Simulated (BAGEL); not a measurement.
**CH6B2O (SMILES BCOB) at 3 levels**

Aim: a comparison of 3 runs (HF/STO-3G, HF/3-21G, HF/cc-pVDZ) of CH6B2O. 

Program for the calculation: BAGEL 1.2.2.

### 1 Starting point

The species is CH6B2O (10 atoms), meant as a singlet with charge 0. SMILES: `BCOB`. One bond was lengthened or shortened from a relaxed shape.

Bond lengths: B1–C2 1.805 Å, C2–O3 1.421 Å, O3–B4 1.319 Å, B1–H5 1.167 Å, B1–H6 1.166 Å, C2–H7 1.101 Å, C2–H8 1.099 Å, B4–H9 1.173 Å, B4–H10 1.185 Å. Some angles: B1–C2–O3 116.6°, C2–O3–B4 124.4°, B1–C2–H7 108.0°, B1–C2–H8 110.8°, O3–C2–H7 109.4°, O3–C2–H8 106.2°, C2–B1–H5 117.8°, C2–B1–H6 120.8°, O3–B4–H9 115.4°, O3–B4–H10 122.9°.

### 2 The energy at HF/STO-3G (density fitting with qzvpp-jkfit) (run 1)

calc.json

```json
{ "bagel": [

{
  "title": "molecule",
  "basis": "sto-3g",
  "df_basis": "qzvpp-jkfit",
  "angstrom": true,
  "geometry": [
    { "atom": "B", "xyz": [   -0.730422,   -1.630553,    0.135241 ] },
    { "atom": "C", "xyz": [   -0.610500,    0.028570,   -0.564410 ] },
    { "atom": "O", "xyz": [    0.685350,    0.610680,   -0.600540 ] },
    { "atom": "B", "xyz": [    1.292280,    1.143570,    0.442450 ] },
    { "atom": "H", "xyz": [   -1.773902,   -2.153163,    0.122981 ] },
    { "atom": "H", "xyz": [    0.207048,   -2.157283,    0.587151 ] },
    { "atom": "H", "xyz": [   -1.290830,    0.685870,   -0.000880 ] },
    { "atom": "H", "xyz": [   -0.982530,    0.044050,   -1.598000 ] },
    { "atom": "H", "xyz": [    2.369850,    1.559220,    0.238780 ] },
    { "atom": "H", "xyz": [    0.786720,    1.219780,    1.511010 ] }
  ]
},
{ "title": "hf" },
{ "title": "print", "file": "orbitals.molden", "orbitals": true }

]}
```

On the command line:

```bash
$ BAGEL_NUM_THREADS=1 BAGEL calc.json > calc.out
```

The log of the run:

```text
* using 1 threads per process

  ===============================================================
  ===============================================================

  *** Geometry ***

  { "atom" : "B", "xyz" : [     -1.380298,     -3.081299,      0.255568 ] },
  { "atom" : "C", "xyz" : [     -1.153678,      0.053989,     -1.066580 ] },
  { "atom" : "O", "xyz" : [      1.295124,      1.154018,     -1.134856 ] },
[... 6 lines of this table left out ...]
  { "atom" : "H", "xyz" : [      1.486685,      2.305050,      2.855395 ] },

  Number of auxiliary basis functions:      410

  Since a DF basis is specified, we compute 2- and 3-index integrals:
    o Being stored without compression. Storage requirement is 0.002 GB

  Number of basis functions:       26
  Number of electrons      :       30

    * METHOD: MOLECULE                             0.10

  *** RHF ***

  === Nuclear Repulsion ===
   100.0138155857

      * DIIS with orbital gradients will be used.

  === RHF iteration (sto-3g) ===
      0       -163.41675108          0.01646836           0.01
      1       -163.47833707          0.00536388           0.01
      2       -163.48409373          0.00150909           0.01
[... 8 lines of this table left out ...]
     11       -163.48469826          0.00000001           0.01
    * SCF iteration converged.

    * Permanent dipole moment:
           (    0.661761,     0.397649,    -0.025321) a.u.

    * METHOD: HF                                   0.14

    * METHOD: PRINT                                0.00

  ===============================================================
```

Wall time 0.4 s (1 thread of Arm Neoverse V2, shared host); peak memory 0.081 GiB.

### 3 The energy at HF/3-21G (density fitting with qzvpp-jkfit) (run 2)

hf.json

```json
{ "bagel": [

{
  "title": "molecule",
  "basis": "3-21g",
  "df_basis": "qzvpp-jkfit",
  "angstrom": true,
  "geometry": [
    { "atom": "B", "xyz": [      -0.730422,      -1.630553,       0.135241 ] },
    { "atom": "C", "xyz": [      -0.610500,       0.028570,      -0.564410 ] },
    { "atom": "O", "xyz": [       0.685350,       0.610680,      -0.600540 ] },
    { "atom": "B", "xyz": [       1.292280,       1.143570,       0.442450 ] },
    { "atom": "H", "xyz": [      -1.773902,      -2.153163,       0.122981 ] },
    { "atom": "H", "xyz": [       0.207048,      -2.157283,       0.587151 ] },
    { "atom": "H", "xyz": [      -1.290830,       0.685870,      -0.000880 ] },
    { "atom": "H", "xyz": [      -0.982530,       0.044050,      -1.598000 ] },
    { "atom": "H", "xyz": [       2.369850,       1.559220,       0.238780 ] },
    { "atom": "H", "xyz": [       0.786720,       1.219780,       1.511010 ] }
  ]
},

{ "title": "hf" },

{ "title": "print", "file": "orbitals.molden", "orbitals": true }

]}
```

On the command line:

```bash
$ BAGEL_NUM_THREADS=1 BAGEL hf.json > hf.out
```

The log of the run:

```text
* using 1 threads per process

  ===============================================================
  ===============================================================

  *** Geometry ***

  { "atom" : "B", "xyz" : [     -1.380298,     -3.081299,      0.255568 ] },
  { "atom" : "C", "xyz" : [     -1.153678,      0.053989,     -1.066580 ] },
  { "atom" : "O", "xyz" : [      1.295124,      1.154018,     -1.134856 ] },
[... 6 lines of this table left out ...]
  { "atom" : "H", "xyz" : [      1.486685,      2.305050,      2.855395 ] },

  Number of auxiliary basis functions:      410

  Since a DF basis is specified, we compute 2- and 3-index integrals:
    o Being stored without compression. Storage requirement is 0.008 GB

  Number of basis functions:       48
  Number of electrons      :       30

    * METHOD: MOLECULE                             0.11

  *** RHF ***

  === Nuclear Repulsion ===
   100.0138155857

      * DIIS with orbital gradients will be used.

  === RHF iteration (3-21g) ===
      0       -164.56127447          0.02166248           0.02
      1       -164.62845548          0.01272510           0.02
      2       -164.65087826          0.00226781           0.02
[... 9 lines of this table left out ...]
     12       -164.65211196          0.00000001           0.02
    * SCF iteration converged.

    * Permanent dipole moment:
           (    0.807678,     0.416518,    -0.136443) a.u.

    * METHOD: HF                                   0.33

    * METHOD: PRINT                                0.00

  ===============================================================
```

It took 0.6 s on 1 thread of Arm Neoverse V2, shared host; peak memory 0.081 GiB.

### 4 The energy at HF/cc-pVDZ (density fitting with qzvpp-jkfit) (run 3)

input.json

```json
{ "bagel" : [

{
  "title" : "molecule",
  "basis" : "cc-pvdz.json",
  "df_basis" : "qzvpp-jkfit",
  "angstrom" : true,
  "geometry" : [
    { "atom" : "B", "xyz" : [      -0.730422,      -1.630553,       0.135241 ] },
    { "atom" : "C", "xyz" : [      -0.610500,       0.028570,      -0.564410 ] },
    { "atom" : "O", "xyz" : [       0.685350,       0.610680,      -0.600540 ] },
    { "atom" : "B", "xyz" : [       1.292280,       1.143570,       0.442450 ] },
    { "atom" : "H", "xyz" : [      -1.773902,      -2.153163,       0.122981 ] },
    { "atom" : "H", "xyz" : [       0.207048,      -2.157283,       0.587151 ] },
    { "atom" : "H", "xyz" : [      -1.290830,       0.685870,      -0.000880 ] },
    { "atom" : "H", "xyz" : [      -0.982530,       0.044050,      -1.598000 ] },
    { "atom" : "H", "xyz" : [       2.369850,       1.559220,       0.238780 ] },
    { "atom" : "H", "xyz" : [       0.786720,       1.219780,       1.511010 ] }
  ]
},

{
  "title" : "hf"
},

{
  "title" : "print",
  "file" : "orbitals.molden",
  "orbitals" : true
}

]}
```

The basis set cc-pVDZ is read from a file made from the Basis Set Exchange's data (not shown).

On the command line:

```bash
$ BAGEL_NUM_THREADS=1 BAGEL input.json > input.out
```

The log of the run:

```text
* using 1 threads per process

  ===============================================================
  ===============================================================

  *** Geometry ***

  { "atom" : "B", "xyz" : [     -1.380298,     -3.081299,      0.255568 ] },
  { "atom" : "C", "xyz" : [     -1.153678,      0.053989,     -1.066580 ] },
  { "atom" : "O", "xyz" : [      1.295124,      1.154018,     -1.134856 ] },
[... 6 lines of this table left out ...]
  { "atom" : "H", "xyz" : [      1.486685,      2.305050,      2.855395 ] },

  Number of auxiliary basis functions:      410

  Since a DF basis is specified, we compute 2- and 3-index integrals:
    o Being stored without compression. Storage requirement is 0.024 GB

  Number of basis functions:       86
  Number of electrons      :       30

    * METHOD: MOLECULE                             0.16

  *** RHF ***

  === Nuclear Repulsion ===
   100.0138155857

      * DIIS with orbital gradients will be used.

  === RHF iteration (cc-pvdz.json) ===
      0       -165.42089442          0.01395078           0.04
      1       -165.53257292          0.00917753           0.04
      2       -165.57823654          0.00169850           0.04
[... 9 lines of this table left out ...]
     12       -165.58064318          0.00000001           0.04
    * SCF iteration converged.

    * Permanent dipole moment:
           (    0.657767,     0.359954,    -0.086138) a.u.

    * METHOD: HF                                   0.63

    * METHOD: PRINT                                0.01

  ===============================================================
```

Wall time 0.96 s (1 thread of Arm Neoverse V2, shared host); peak memory 0.1 GiB.

### 5 All runs side by side

```
run                                          level  energy (Eh)  dipole moment (D)  HOMO energy (eV)  LUMO energy (eV)  wall time
  1   HF/STO-3G (density fitting with qzvpp-jkfit)  -163.484698               1.96             -9.56              6.08      0.4 s
  2    HF/3-21G (density fitting with qzvpp-jkfit)  -164.652112               2.34            -11.38              1.96      0.6 s
  3  HF/cc-pVDZ (density fitting with qzvpp-jkfit)  -165.580643               1.92            -11.37              1.85     0.96 s
```

### 6 What came out

```
            quantity          value
 run 3: total energy  -165.58064 Eh
run 3: dipole moment         1.92 D
  run 3: HOMO energy      -11.37 eV
  run 3: LUMO energy        1.85 eV
run 3: HOMO–LUMO gap       13.22 eV
```

The dipole moment (its size) runs from 1.92 D (HF/cc-pVDZ) to 2.34 D (HF/3-21G). The HOMO–LUMO gap runs from 13.22 eV (HF/cc-pVDZ) to 15.65 eV (HF/STO-3G). In run 1 the basis is minimal, so the values are rough. All runs together took 2 s, the longest 0.96 s.
